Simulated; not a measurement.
# K3ScSi: a trial structure relaxed, part 2 of 3

Where does this trial cell of K3ScSi go when cell and atoms are let free?

DFT PBE, scalar-relativistic, plane waves, PAW. Earlier steps stand in the parts before.

### Step 3. Rough relaxation on the coarse mesh

Input file input.yaml:

```yaml
crystal:
  lattice:
    - [6.30726126, 0.0, 0.0]
    - [-3.15363063, 5.46224848, 0.0]
    - [0.0, 0.0, 4.72276951]
  atoms:
    - { symbol: K, position: [0.5, 0.0, 0.0] }
    - { symbol: K, position: [0.0, 0.5, 0.0] }
    - { symbol: K, position: [0.5, 0.5, 0.0] }
    - { symbol: Sc, position: [0.0, 0.0, 0.5] }
    - { symbol: Si, position: [0.0, 0.0, 0.0] }
basis:
  ecutwfc: 420
kpoints:
  mp_grid: { grid: [3, 3, 4] }
hamiltonian:
  xc: pbe
scf:
  occupations: { method: gaussian, width: 0.1 }
  lower_state_search: "off"
output:
  forces: true
  stress: true
  eigenvalues: true
relax:
  adjacent_minimum: "off"
  f_tol: 0.04
  max_steps: 70
  cell: { stress_tol: 0.4 }
```

Run with:

```sh
> dft run input.yaml --threads 1 --pin off --max-ram 2048MiB --backend cpu --events-out ev --progress --plain --runs-dir out
```

The program printed:

```text
Warning: RAYON_NUM_THREADS=1 ignored (pool sized by the plan → 1); use --threads N
Engine: dft, aarch64-unknown-linux-gnu
Pseudopotentials: kind: paw
Pseudopotential: K, paw, valence charge 9, recommended cutoff 420 eV (normal), K.paw
Pseudopotential: Sc, paw, valence charge 11, recommended cutoff 420 eV (normal), Sc.paw
Pseudopotential: Si, paw, valence charge 4, recommended cutoff 420 eV (normal), Si.paw
Functional definition: PBE
  parameter kappa = 0.804
  parameter beta = 0.06672455060314922
  exchange = pbe_x(kappa = kappa, mu = beta*pi^2/3)
  correlation = pbe_c(beta = beta)
Crystal: 5 atoms, lattice volume = 162.708 Å³
Basis set: ecut = 420 eV, 3159 PW (Γ), exchange–correlation on 90×90×64 points (8 copies of the dense FFT grid, shifted against one another)
Bands: 26, of which v1, the nominal top of the filled ones, is band 21 counted from 1 (20 counted from 0)
Symmetry: 24 space group operations
Space group: P6/mmm (ITA 191), of the structure as read, at distance tolerance 5.5e-5 Å
k-points: 9 of 36
Non-local potential: K, projectors of the file, l = 0: 3, l = 1: 2, l = 2: 2
Non-local potential: Sc, projectors of the file, l = 0: 3, l = 1: 2, l = 2: 3, l = 3: 1
Non-local potential: Si, projectors of the file, l = 0: 2, l = 1: 2, l = 2: 2
PAW form: soft (Blöchl's): semilocal exchange-correlation on the pseudo side does not see the compensation charge
PAW one-centre angular grid: K, 110 points (default); XC on 64 Gauss nodes
PAW one-centre angular grid: Sc, 590 points (default); XC on 64 Gauss nodes
PAW one-centre angular grid: Si, 110 points (default); XC on 64 Gauss nodes
Initial density: superposition of atomic densities (neutral atoms: chi_scale 0, normalization atom), corrected by the library's trained network
Initial wavefunctions: pseudopotential atomic-orbital guess
Functional: x = pbe(κ = 0.804, μ = 0.2195149727645171), c = pbe(β = 0.06672455060314922)
SCF iter   1: F=—  HF=-7381.733641 eV  |F-HF|=—  |Δ(HF+E_count)|=         —  Δρ=7.20e-3  dr2=3.67e-1  ethr=1.77e-3  ⟨swp⟩=7.8  Hψ=1176  notcnv=0
preconditioner: auto → Kerker (q_TF=auto, 2.177 Å⁻¹)  [metal: Δε(μ)=0.067 eV  Ē_g=3.317 eV  σ=0.100 eV  W_gap=0.36  n_scr=26 (ndim 8)  ℏωp=9.2 eV  f_vac=0.000  D(μ)=5.63/eV (n_scr^D=44)]
SCF iter   2: F=—  HF=-7381.687731 eV  |F-HF|=—  |Δ(HF+E_count)|=   4.59e-2  Δρ=2.44e-3  dr2=5.28e-2  ethr=8.74e-4  ⟨swp⟩=2.0  Hψ=338  notcnv=0  defer=1
SCF iter   3: F=—  HF=-7381.681591 eV  |F-HF|=—  |Δ(HF+E_count)|=   6.14e-3  Δρ=1.36e-3  dr2=8.48e-3  ethr=1.26e-4  ⟨swp⟩=1.6  Hψ=242  notcnv=0  defer=2
SCF iter   4: F=—  HF=-7381.680277 eV  |F-HF|=—  |Δ(HF+E_count)|=   1.31e-3  Δρ=4.78e-4  dr2=1.29e-3  ethr=2.02e-5  ⟨swp⟩=1.9  Hψ=250  notcnv=0  defer=2
SCF iter   5: F=—  HF=-7381.680167 eV  |F-HF|=—  |Δ(HF+E_count)|=   1.10e-4  Δρ=1.51e-4  dr2=9.25e-5  ethr=3.08e-6  ⟨swp⟩=2.0  Hψ=251  notcnv=0  defer=2
SCF iter   6: F=—  HF=-7381.680154 eV  |F-HF|=—  |Δ(HF+E_count)|=   1.29e-5  Δρ=3.14e-5  dr2=3.58e-6  ethr=2.20e-7  ⟨swp⟩=2.0  Hψ=279  notcnv=0  defer=2
SCF iter   7: F=—  HF=-7381.680154 eV  |F-HF|=—  |Δ(HF+E_count)|=   6.14e-8  Δρ=7.07e-6  dr2=2.18e-7  ethr=8.52e-9  ⟨swp⟩=2.0  Hψ=263  notcnv=0  defer=2
SCF iter   8: F=-7381.680154 eV  HF=-7381.680154 eV  |F-HF|=8.93e-9  |Δ(HF+E_count)|=   1.15e-9  Δρ=2.33e-6  dr2=2.13e-8  ethr=2.38e-10  ⟨swp⟩=6.2  Hψ=956  notcnv=0
SCF 1 converged in 8 iterations: F = -7381.680154 eV  dr2 = 2.13e-8
relax step   1: F+E_penalty+E_count = -7381.68015386 eV  Δ(F+E_penalty+E_count) = +0.000e0 eV  max|allowed force component| = 4.153e-30 eV/Å  Δτ_max = 0.0000 Å  P = +9.497 GPa  Ω = 162.708 Å³  (8 SCF iters, dr2 threshold 1.00e-7 eV, accepted)
Crystal: 5 atoms, lattice volume = 185.145 Å³
Basis set: ecut = 420 eV, 3581 PW (Γ), exchange–correlation on 90×90×64 points (8 copies of the dense FFT grid, shifted against one another)
Initial density: handed on by an earlier stage of this run
Initial wavefunctions: those handed on with the density
iter 1 solved again at ethr=8.30e-4 eV; its pass at ethr=3.10e-3 eV (dr2=3.49e-1 eV) is discarded
SCF iter   1: F=—  HF=-7382.714461 eV  |F-HF|=—  |Δ(HF+E_count)|=         —  Δρ=6.52e-3  dr2=3.43e-1  ethr=8.30e-4  ⟨swp⟩=1.0  Hψ=1258  notcnv=0
preconditioner: auto → Resta (q_TF=auto, 2.131 Å⁻¹)  ε∞=9.1  [insulator: Δε(μ)=0.129 eV  Ē_g=3.038 eV  σ=0.100 eV  W_gap=0.53  n_scr=26 (ndim 8)  ℏωp=8.6 eV  f_vac=0.000  D(μ)=6.48/eV (n_scr^D=44)  ε∞_Penn≈9.1]
SCF iter   2: F=—  HF=-7382.671153 eV  |F-HF|=—  |Δ(HF+E_count)|=   4.33e-2  Δρ=2.44e-3  dr2=4.22e-2  ethr=8.16e-4  ⟨swp⟩=2.0  Hψ=275  notcnv=0
preconditioner: auto → Kerker (q_TF=auto, 2.131 Å⁻¹)  [metal: Δε(μ)=0.056 eV  Ē_g=3.075 eV  σ=0.100 eV  W_gap=0.30  n_scr=26 (ndim 8)  ℏωp=8.6 eV  f_vac=0.000  D(μ)=5.85/eV (n_scr^D=44)]
SCF iter   3: F=—  HF=-7382.665565 eV  |F-HF|=—  |Δ(HF+E_count)|=   5.59e-3  Δρ=9.91e-4  dr2=3.45e-3  ethr=1.00e-4  ⟨swp⟩=2.0  Hψ=267  notcnv=0
SCF iter   4: F=—  HF=-7382.665231 eV  |F-HF|=—  |Δ(HF+E_count)|=   3.34e-4  Δρ=2.25e-4  dr2=3.00e-4  ethr=8.22e-6  ⟨swp⟩=2.0  Hψ=281  notcnv=0
SCF iter   5: F=—  HF=-7382.665304 eV  |F-HF|=—  |Δ(HF+E_count)|=   7.29e-5  Δρ=1.21e-4  dr2=9.05e-5  ethr=7.15e-7  ⟨swp⟩=1.7  Hψ=259  notcnv=0
SCF iter   6: F=—  HF=-7382.665297 eV  |F-HF|=—  |Δ(HF+E_count)|=   7.03e-6  Δρ=3.62e-5  dr2=8.13e-6  ethr=2.15e-7  ⟨swp⟩=2.0  Hψ=259  notcnv=0
SCF iter   7: F=-7382.665295 eV  HF=-7382.665295 eV  |F-HF|=6.97e-9  |Δ(HF+E_count)|=   1.57e-6  Δρ=7.96e-6  dr2=1.55e-7  ethr=1.19e-9  ⟨swp⟩=4.3  Hψ=1010  notcnv=0
SCF 2 converged in 7 iterations: F = -7382.665295 eV  dr2 = 1.55e-7
relax step   2: F+E_penalty+E_count = -7382.66529521 eV  Δ(F+E_penalty+E_count) = -9.851e-1 eV  max|allowed force component| = 5.454e-29 eV/Å  Δτ_max = 0.0000 Å  P = +4.780 GPa  Ω = 185.145 Å³  energy of the carried Pulay correction = -1.250e-3 eV  (7 SCF iters, dr2 threshold 5.00e-7 eV, accepted)
Crystal: 5 atoms, lattice volume = 210.192 Å³
Basis set: ecut = 420 eV, 4157 PW (Γ), exchange–correlation on 90×90×64 points (8 copies of the dense FFT grid, shifted against one another)
iter 1 solved again at ethr=1.01e-3 eV; its pass at ethr=3.10e-3 eV (dr2=4.24e-1 eV) is discarded
SCF iter   1: F=—  HF=-7383.213675 eV  |F-HF|=—  |Δ(HF+E_count)|=         —  Δρ=6.37e-3  dr2=4.17e-1  ethr=1.01e-3  ⟨swp⟩=1.0  Hψ=1260  notcnv=0
preconditioner: auto → Kerker (q_TF=auto, 2.086 Å⁻¹)  [metal: Δε(μ)=0.049 eV  Ē_g=2.836 eV  σ=0.100 eV  W_gap=0.26  n_scr=26 (ndim 8)  ℏωp=8.1 eV  f_vac=0.000  D(μ)=6.90/eV (n_scr^D=44)]
SCF iter   2: F=—  HF=-7383.166896 eV  |F-HF|=—  |Δ(HF+E_count)|=   4.68e-2  Δρ=3.00e-3  dr2=1.00e-1  ethr=9.94e-4  ⟨swp⟩=1.0  Hψ=234  notcnv=0
SCF iter   3: F=—  HF=-7383.150704 eV  |F-HF|=—  |Δ(HF+E_count)|=   1.62e-2  Δρ=9.26e-4  dr2=8.88e-3  ethr=2.39e-4  ⟨swp⟩=2.0  Hψ=265  notcnv=0
SCF iter   4: F=—  HF=-7383.149070 eV  |F-HF|=—  |Δ(HF+E_count)|=   1.63e-3  Δρ=2.72e-4  dr2=3.44e-4  ethr=2.11e-5  ⟨swp⟩=2.0  Hψ=297  notcnv=0
SCF iter   5: F=—  HF=-7383.149352 eV  |F-HF|=—  |Δ(HF+E_count)|=   2.82e-4  Δρ=8.38e-5  dr2=3.08e-5  ethr=8.18e-7  ⟨swp⟩=2.0  Hψ=318  notcnv=0
SCF iter   6: F=—  HF=-7383.149353 eV  |F-HF|=—  |Δ(HF+E_count)|=   5.51e-7  Δρ=2.08e-5  dr2=1.73e-6  ethr=7.33e-8  ⟨swp⟩=2.0  Hψ=280  notcnv=0
SCF iter   7: F=-7383.149353 eV  HF=-7383.149353 eV  |F-HF|=1.31e-8  |Δ(HF+E_count)|=   7.24e-7  Δρ=8.73e-6  dr2=2.62e-7  ethr=1.19e-9  ⟨swp⟩=6.9  Hψ=1071  notcnv=0
SCF 3 converged in 7 iterations: F = -7383.149353 eV  dr2 = 2.62e-7
relax step   3: F+E_penalty+E_count = -7383.14935327 eV  Δ(F+E_penalty+E_count) = -4.841e-1 eV  max|allowed force component| = 6.988e-30 eV/Å  Δτ_max = 0.0000 Å  P = +1.684 GPa  Ω = 210.192 Å³  energy of the carried Pulay correction = -2.476e-3 eV  (7 SCF iters, dr2 threshold 5.00e-7 eV, accepted)
Crystal: 5 atoms, lattice volume = 230.355 Å³
Basis set: ecut = 420 eV, 4487 PW (Γ), exchange–correlation on 90×90×64 points (8 copies of the dense FFT grid, shifted against one another)
iter 1 solved again at ethr=3.44e-4 eV; its pass at ethr=3.10e-3 eV (dr2=1.44e-1 eV) is discarded
SCF iter   1: F=—  HF=-7383.315401 eV  |F-HF|=—  |Δ(HF+E_count)|=         —  Δρ=3.33e-3  dr2=1.42e-1  ethr=3.44e-4  ⟨swp⟩=1.0  Hψ=1251  notcnv=0
preconditioner: auto → Kerker (q_TF=auto, 2.054 Å⁻¹)  [metal: Δε(μ)=0.016 eV  Ē_g=2.853 eV  σ=0.100 eV  W_gap=0.09  n_scr=32 (ndim 8)  ℏωp=7.7 eV  f_vac=0.000  D(μ)=7.01/eV (n_scr^D=44)]
SCF iter   2: F=—  HF=-7383.300077 eV  |F-HF|=—  |Δ(HF+E_count)|=   1.53e-2  Δρ=1.80e-3  dr2=4.25e-2  ethr=3.37e-4  ⟨swp⟩=1.1  Hψ=235  notcnv=0
preconditioner: auto → Resta (q_TF=auto, 2.054 Å⁻¹)  ε∞=8.0  [insulator: Δε(μ)=0.111 eV  Ē_g=2.928 eV  σ=0.100 eV  W_gap=0.51  n_scr=32 (ndim 8)  ℏωp=7.7 eV  f_vac=0.000  D(μ)=5.93/eV (n_scr^D=44)  ε∞_Penn≈8.0]
SCF iter   3: F=—  HF=-7383.293128 eV  |F-HF|=—  |Δ(HF+E_count)|=   6.95e-3  Δρ=4.54e-4  dr2=2.32e-3  ethr=1.01e-4  ⟨swp⟩=2.0  Hψ=278  notcnv=0
SCF iter   4: F=—  HF=-7383.292881 eV  |F-HF|=—  |Δ(HF+E_count)|=   2.46e-4  Δρ=2.04e-4  dr2=1.62e-4  ethr=5.53e-6  ⟨swp⟩=2.0  Hψ=272  notcnv=0
SCF iter   5: F=—  HF=-7383.293208 eV  |F-HF|=—  |Δ(HF+E_count)|=   3.26e-4  Δρ=8.60e-5  dr2=2.88e-5  ethr=3.86e-7  ⟨swp⟩=2.1  Hψ=350  notcnv=0
SCF iter   6: F=—  HF=-7383.293205 eV  |F-HF|=—  |Δ(HF+E_count)|=   3.10e-6  Δρ=1.62e-5  dr2=1.54e-6  ethr=6.86e-8  ⟨swp⟩=2.0  Hψ=312  notcnv=0
SCF iter   7: F=-7383.293205 eV  HF=-7383.293205 eV  |F-HF|=3.85e-8  |Δ(HF+E_count)|=   1.25e-7  Δρ=6.74e-6  dr2=1.21e-7  ethr=1.19e-9  ⟨swp⟩=7.2  Hψ=963  notcnv=0
SCF 4 converged in 7 iterations: F = -7383.293205 eV  dr2 = 1.21e-7
relax step   4: F+E_penalty+E_count = -7383.29320464 eV  Δ(F+E_penalty+E_count) = -1.439e-1 eV  max|allowed force component| = 5.206e-29 eV/Å  Δτ_max = 0.0000 Å  P = +0.381 GPa  Ω = 230.355 Å³  energy of the carried Pulay correction = -3.367e-3 eV  (7 SCF iters, dr2 threshold 5.00e-7 eV, accepted)
Crystal: 5 atoms, lattice volume = 240.056 Å³
Basis set: ecut = 420 eV, 4673 PW (Γ), exchange–correlation on 90×90×64 points (8 copies of the dense FFT grid, shifted against one another)
iter 1 solved again at ethr=4.97e-5 eV; its pass at ethr=3.10e-3 eV (dr2=2.09e-2 eV) is discarded
SCF iter   1: F=—  HF=-7383.310972 eV  |F-HF|=—  |Δ(HF+E_count)|=         —  Δρ=1.24e-3  dr2=2.06e-2  ethr=4.97e-5  ⟨swp⟩=1.0  Hψ=1245  notcnv=0
preconditioner: auto → Kerker (q_TF=auto, 2.040 Å⁻¹)  [metal: Δε(μ)=0.099 eV  Ē_g=2.915 eV  σ=0.100 eV  W_gap=0.47  n_scr=32 (ndim 8)  ℏωp=7.6 eV  f_vac=0.000  D(μ)=6.26/eV (n_scr^D=44)]
SCF iter   2: F=—  HF=-7383.308765 eV  |F-HF|=—  |Δ(HF+E_count)|=   2.21e-3  Δρ=7.08e-4  dr2=6.91e-3  ethr=4.90e-5  ⟨swp⟩=1.4  Hψ=239  notcnv=0
preconditioner: auto → Resta (q_TF=auto, 2.040 Å⁻¹)  ε∞=7.7  [insulator: Δε(μ)=0.119 eV  Ē_g=2.932 eV  σ=0.100 eV  W_gap=0.50  n_scr=32 (ndim 8)  ℏωp=7.6 eV  f_vac=0.000  D(μ)=5.87/eV (n_scr^D=44)  ε∞_Penn≈7.7]
SCF iter   3: F=—  HF=-7383.307722 eV  |F-HF|=—  |Δ(HF+E_count)|=   1.04e-3  Δρ=1.92e-4  dr2=2.62e-4  ethr=1.65e-5  ⟨swp⟩=2.0  Hψ=277  notcnv=0
SCF iter   4: F=—  HF=-7383.308004 eV  |F-HF|=—  |Δ(HF+E_count)|=   2.82e-4  Δρ=5.19e-5  dr2=9.83e-6  ethr=6.25e-7  ⟨swp⟩=2.0  Hψ=284  notcnv=0
SCF iter   5: F=—  HF=-7383.308007 eV  |F-HF|=—  |Δ(HF+E_count)|=   3.62e-6  Δρ=2.75e-5  dr2=3.50e-6  ethr=2.34e-8  ⟨swp⟩=2.9  Hψ=458  notcnv=0
SCF iter   6: F=-7383.308007 eV  HF=-7383.308007 eV  |F-HF|=3.92e-8  |Δ(HF+E_count)|=   2.47e-8  Δρ=6.30e-6  dr2=1.21e-7  ethr=1.19e-9  ⟨swp⟩=4.7  Hψ=1081  notcnv=0
SCF 5 converged in 6 iterations: F = -7383.308007 eV  dr2 = 1.21e-7
relax step   5: F+E_penalty+E_count = -7383.30800743 eV  Δ(F+E_penalty+E_count) = -1.480e-2 eV  max|allowed force component| = 3.050e-29 eV/Å  Δτ_max = 0.0000 Å  P = -0.021 GPa  Ω = 240.056 Å³  energy of the carried Pulay correction = -3.769e-3 eV  (6 SCF iters, dr2 threshold 5.00e-7 eV, accepted)
Basis set: ecut = 420 eV, 4673 PW (Γ), exchange–correlation on 100×100×72 points (8 copies of the dense FFT grid, shifted against one another)
Initial wavefunctions: pseudopotential atomic-orbital guess (no wavefunctions were taken with the density)
iter 1 solved again at ethr=9.37e-7 eV; its pass at ethr=3.10e-3 eV (dr2=3.94e-4 eV) is discarded
SCF iter   1: F=—  HF=-7383.330735 eV  |F-HF|=—  |Δ(HF+E_count)|=         —  Δρ=3.95e-4  dr2=6.87e-5  ethr=9.37e-7  ⟨swp⟩=3.1  Hψ=1722  notcnv=0
preconditioner: auto → Resta (q_TF=auto, 2.040 Å⁻¹)  ε∞=7.6  [insulator: Δε(μ)=0.142 eV  Ē_g=2.951 eV  σ=0.100 eV  W_gap=0.51  n_scr=32 (ndim 8)  ℏωp=7.6 eV  f_vac=0.000  D(μ)=5.55/eV (n_scr^D=32)  ε∞_Penn≈7.6]
SCF iter   2: F=—  HF=-7383.330850 eV  |F-HF|=—  |Δ(HF+E_count)|=   1.16e-4  Δρ=1.99e-4  dr2=1.59e-5  ethr=1.64e-7  ⟨swp⟩=3.0  Hψ=441  notcnv=0
SCF iter   3: F=—  HF=-7383.330905 eV  |F-HF|=—  |Δ(HF+E_count)|=   5.45e-5  Δρ=2.08e-5  dr2=3.25e-7  ethr=3.79e-8  ⟨swp⟩=2.0  Hψ=415  notcnv=0
SCF iter   4: F=—  HF=-7383.330894 eV  |F-HF|=—  |Δ(HF+E_count)|=   1.10e-5  Δρ=3.56e-6  dr2=1.58e-8  ethr=7.74e-10  ⟨swp⟩=2.7  Hψ=435  notcnv=0
iter 5 did not close the SCF: its close was put off for the readings that it lacked (scf_convergence_deferred on its scf_iter line)
SCF iter   5: F=-7383.330894 eV  HF=-7383.330894 eV  |F-HF|=3.61e-10  |Δ(HF+E_count)|=   1.81e-8  Δρ=5.97e-7  dr2=1.00e-9  ethr=3.76e-11  ⟨swp⟩=2.0  Hψ=288  notcnv=0
SCF iter   6: F=-7383.330894 eV  HF=-7383.330894 eV  |F-HF|=0.00e0  |Δ(HF+E_count)|=  6.26e-10  Δρ=1.56e-7  dr2=1.30e-10  ethr=2.38e-12  ⟨swp⟩=2.3  Hψ=763  notcnv=0
SCF 6 converged in 6 iterations: F = -7383.330894 eV  dr2 = 1.30e-10
relax step   6: F+E_penalty+E_count = -7383.33089371 eV  Δ(F+E_penalty+E_count) = -2.289e-2 eV  max|allowed force component| = 3.282e-29 eV/Å  Δτ_max = 0.0000 Å  P = +0.138 GPa  Ω = 240.056 Å³  stress off target by 1.53e-1 GPa  SCF on the basis re-selected at this cell (its energy is not comparable with the rows above)  (6 SCF iters)
basis re-selected at this cell: Δ(F+E_penalty+E_count) = -2.289e-2 eV, ΔP = +0.159 GPa vs the last step (what re-selecting the basis moved, of the pressure what is left beyond the Pulay correction that the steps carried, after the strain that the cell walked since its last selection, with what the two solves' SCF thresholds leave and, on support functions, any second-order correction that the steps lacked; it is no measure of the basis error at this ecutwfc). The dense FFT grid was sized anew with the basis: this SCF ran on 50×50×36 points, the steps before it on 45×45×32, so part of this shift can come from that change (see relax.cell in the input reference). This SCF's stress stands 1.53e-1 GPa from its target on what of the cell is left free (relax.cell.stress_tol is 4.00e-1 GPa) and its largest allowed force component is 3.28e-29 eV/Å (relax.f_tol is 4.00e-2 eV/Å): within both
SCF converged after 6 iterations
Free energy (F): -7383.330894 eV
Harris-Foulkes:  -7383.330894 eV  (|F-HF|=0.00e0)
Internal energy: -7383.303111 eV  (E = F + TS)
E sigma→0 (E₀):  -7383.317003 eV
Entropy (-TS):   -0.027782 eV (-5.556 meV/atom)
Fermi energy:    3.262931 eV
--- Per-component energies (eV) ---
  E_band       = -636.406933
  E_kinetic    = 1055.325867
  E_local      = -3460.335633  (includes V_loc(G=0)·N_el)
  E_nonlocal   = 147.975015
  E_hartree    = 1244.570573
  E_xc         = -560.028807
  E_vxc        = -663.869912  (∫ρ·V_xc dr)
  E_paw        = -3813.372055  (= ΣΔE_a)
  E_vpaw       = -204.643261  (= ΣTr[D̂ρ^β])
  E_aug_tail   = 0.000006  (compensation charges beyond the density's cutoff)
  E_ewald      = -1997.438078
  E_smearing   = -0.027782  (= −TS)
  E_closure    = -0.000000  (closes the sum)
  Σ components = -7383.330894   (vs F -7383.330894, Δ=0.00e0)
--- Forces (eV/Å), atoms counted from 1 ---
  atom   1  K     -0.00000000    -0.00000000    -0.00000000
  atom   2  K      0.00000000     0.00000000     0.00000000
  atom   3  K      0.00000000     0.00000000    -0.00000000
  atom   4  Sc     0.00000000     0.00000000     0.00000000
  atom   5  Si     0.00000000    -0.00000000     0.00000000
  max |Σ_I F_I| component: 2.45e-29 eV/Å
--- Stress (GPa, compression-positive) ---
        0.153462      -0.000000       0.000000
        0.000000       0.153462      -0.000000
        0.000000      -0.000000       0.106278
  P = ⅓ Tr σ = 0.1377 GPa (1.377 kbar)
--- Band table (eV; the first three rows and the last of 9) ---
  k-point 0: bands = ["-47.3058", "-28.9258", "-28.8790", "-28.8790", "-26.1130", "-26.1130", "-25.5122", "-12.8263", "-12.4955", "-12.4955", "-12.3871", "-12.3233", "-12.3233", "-12.2527", "-12.2527", "-12.1563", "-3.5796", "1.5757", "2.4634", "2.4634", "3.1285", "3.4904", "3.4904", "3.9065", "3.9065", "4.2952"]
  k-point 1: bands = ["-47.3058", "-28.9257", "-28.8788", "-28.8788", "-26.1129", "-26.1129", "-25.5140", "-12.8254", "-12.4949", "-12.4949", "-12.3945", "-12.3286", "-12.3286", "-12.2523", "-12.2523", "-12.1560", "-3.3210", "1.5160", "2.2365", "2.2929", "2.2929", "3.6695", "3.6695", "4.0738", "4.1718", "4.1718"]
  k-point 2: bands = ["-47.3057", "-28.9255", "-28.8787", "-28.8787", "-26.1129", "-26.1129", "-25.5157", "-12.8244", "-12.4943", "-12.4943", "-12.4019", "-12.3340", "-12.3340", "-12.2519", "-12.2519", "-12.1557", "-2.9932", "0.7119", "2.1597", "2.1597", "2.8301", "3.3453", "3.8746", "3.8746", "4.3907", "4.3907"]
  k-point 8: bands = ["-47.3057", "-28.9022", "-28.9022", "-28.8787", "-26.1129", "-26.1129", "-25.5157", "-12.6301", "-12.6301", "-12.4100", "-12.3679", "-12.3679", "-12.3427", "-12.3342", "-12.2391", "-12.2391", "-2.8855", "0.7683", "1.7594", "1.7594", "3.3263", "3.3263", "3.3710", "4.0170", "4.0170", "4.6973"]
--- Relaxed structure (5 steps of the walk, 5 accepted, 1 SCFs on fresh bases) ---
  F+E_penalty+E_count = -7383.33089371 eV   max|allowed force component| = 3.282e-29 eV/Å   (the final SCF, on the basis selected at the relaxed cell)
  cell:  # Å, volume = 240.0561 Å³
    - [7.314445787559199, 0.0, 0.0]
    - [-3.6572228937795996, 6.33449586663034, 0.0]
    - [0.0, 0.0, 5.181067995359338]
  atoms:
    - { symbol: K, position: [0.49999999999999994, 1.0779680916030037e-35, 0.0] }
    - { symbol: K, position: [0.0, 0.49999999999999994, 0.0] }
    - { symbol: K, position: [0.49999999999999994, 0.49999999999999994, 0.0] }
    - { symbol: Sc, position: [2.3675930297758692e-36, 2.6995112345083727e-36, 0.5] }
    - { symbol: Si, position: [1.096548477887006e-35, 4.6277335448714974e-36, 0.0] }
```

Run time: 15 s. Hardware: 1 thread of Arm Neoverse V2, shared host; peak memory 0.45 GiB.

Relaxation path:

```
step  energy from step 1 (eV/cell)  largest force component (eV/Å)  pressure (GPa)  volume (Å³)
   1                        0.0000                          0.0000            9.50       162.71
   2                       -0.9851                          0.0000            4.78       185.14
   3                       -1.4692                          0.0000            1.68       210.19
   4                       -1.6131                          0.0000            0.38       230.36
   5                       -1.6279                          0.0000           -0.02       240.06
   6                       -1.6507                          0.0000            0.14       240.06
```

Step 1 is the start. Step 6 repeats the geometry before it on a plane-wave basis chosen anew for that cell, so its energy need not be comparable with the rows above.

|  | before | after | change |
| --- | --- | --- | --- |
| a (Å) | 6.307 | 7.314 | +16.0 % |
| b (Å) | 6.307 | 7.314 | +16.0 % |
| c (Å) | 4.723 | 5.181 | +9.7 % |
| volume (Å³/atom) | 32.54 | 48.01 | +47.5 % |
| shortest distance (Å) | 2.361 | 2.591 | +9.7 % |
| space group (0.01 Å) | P6/mmm | P6/mmm | same |

The run keeps the 24 symmetry operations of the start, so it could not have lowered the symmetry.

### Step 4. Spin check on a coarse mesh

Input file input.yaml:

```yaml
crystal:
  lattice:
    - [7.3144457876, 0.0, 0.0]
    - [-3.6572228938, 6.3344958666, 0.0]
    - [0.0, 0.0, 5.1810679954]
  atoms:
    - { symbol: K, position: [0.5, 0.0, 0.0] }
    - { symbol: K, position: [0.0, 0.5, 0.0] }
    - { symbol: K, position: [0.5, 0.5, 0.0] }
    - { symbol: Sc, position: [0.0, 0.0, 0.5], spin: 1.0 }
    - { symbol: Si, position: [0.0, 0.0, 0.0] }
basis:
  ecutwfc: 420
kpoints:
  mp_grid: { grid: [3, 3, 4] }
hamiltonian:
  xc: pbe
scf:
  occupations: { method: gaussian, width: 0.1 }
  lower_state_search: "off"
output:
  forces: true
  stress: true
  eigenvalues: true
  populations: true
magnetization:
  spin_polarized: true
```

Run with:

```sh
> dft run input.yaml --threads 1 --pin off --max-ram 2048MiB --backend cpu --events-out ev --progress --plain --runs-dir out
```

The program printed (excerpt; [...] marks lines left out):

```text
[...]
SCF converged after 22 iterations
Magnetization: 0.0766 μB (21.0383 up, 20.9617 down)
Absolute magnetization: 0.0815 μB (∫|ρ↑−ρ↓|, with the PAW one-centre terms)
Spin contamination: 0.0001 ħ² per cell (⟨S²⟩ above its minimum at these occupations)
[...]
        0.000000       0.152831       0.000000
        0.000000       0.000000       0.106376
  P = ⅓ Tr σ = 0.1373 GPa (1.373 kbar)
--- Band table (eV; the first three rows and the last of 18) ---
[... band rows left out ...]
[...]
--- Löwdin populations: 5 sites ---
  site symbol       q [e]    m [muB]
     0      K      8.6048     0.0055
     1      K      8.6048     0.0055
     2      K      8.6048     0.0055
     3     Sc     10.3724     0.0457
     4     Si      5.4116    -0.0025
  spilling = 0.009565 (of n_electrons = 42.000000)
```

It took 16 s on 1 thread of Arm Neoverse V2, shared host; peak memory 0.5 GiB.

Site by site:

| atom | Löwdin electrons |
| --- | --- |
| K1 | 8.60 |
| K2 | 8.60 |
| K3 | 8.60 |
| Sc4 | 10.37 |
| Si5 | 5.41 |

The Löwdin counts miss 0.40 of the 42 electrons, which the atomic orbitals do not span, so they are no charges.

The same cell is solved with trial moments on Sc. The workflow keeps spin only above 0.25 μB on a site, so the next run goes without spin.

[end of part 2 of 3]
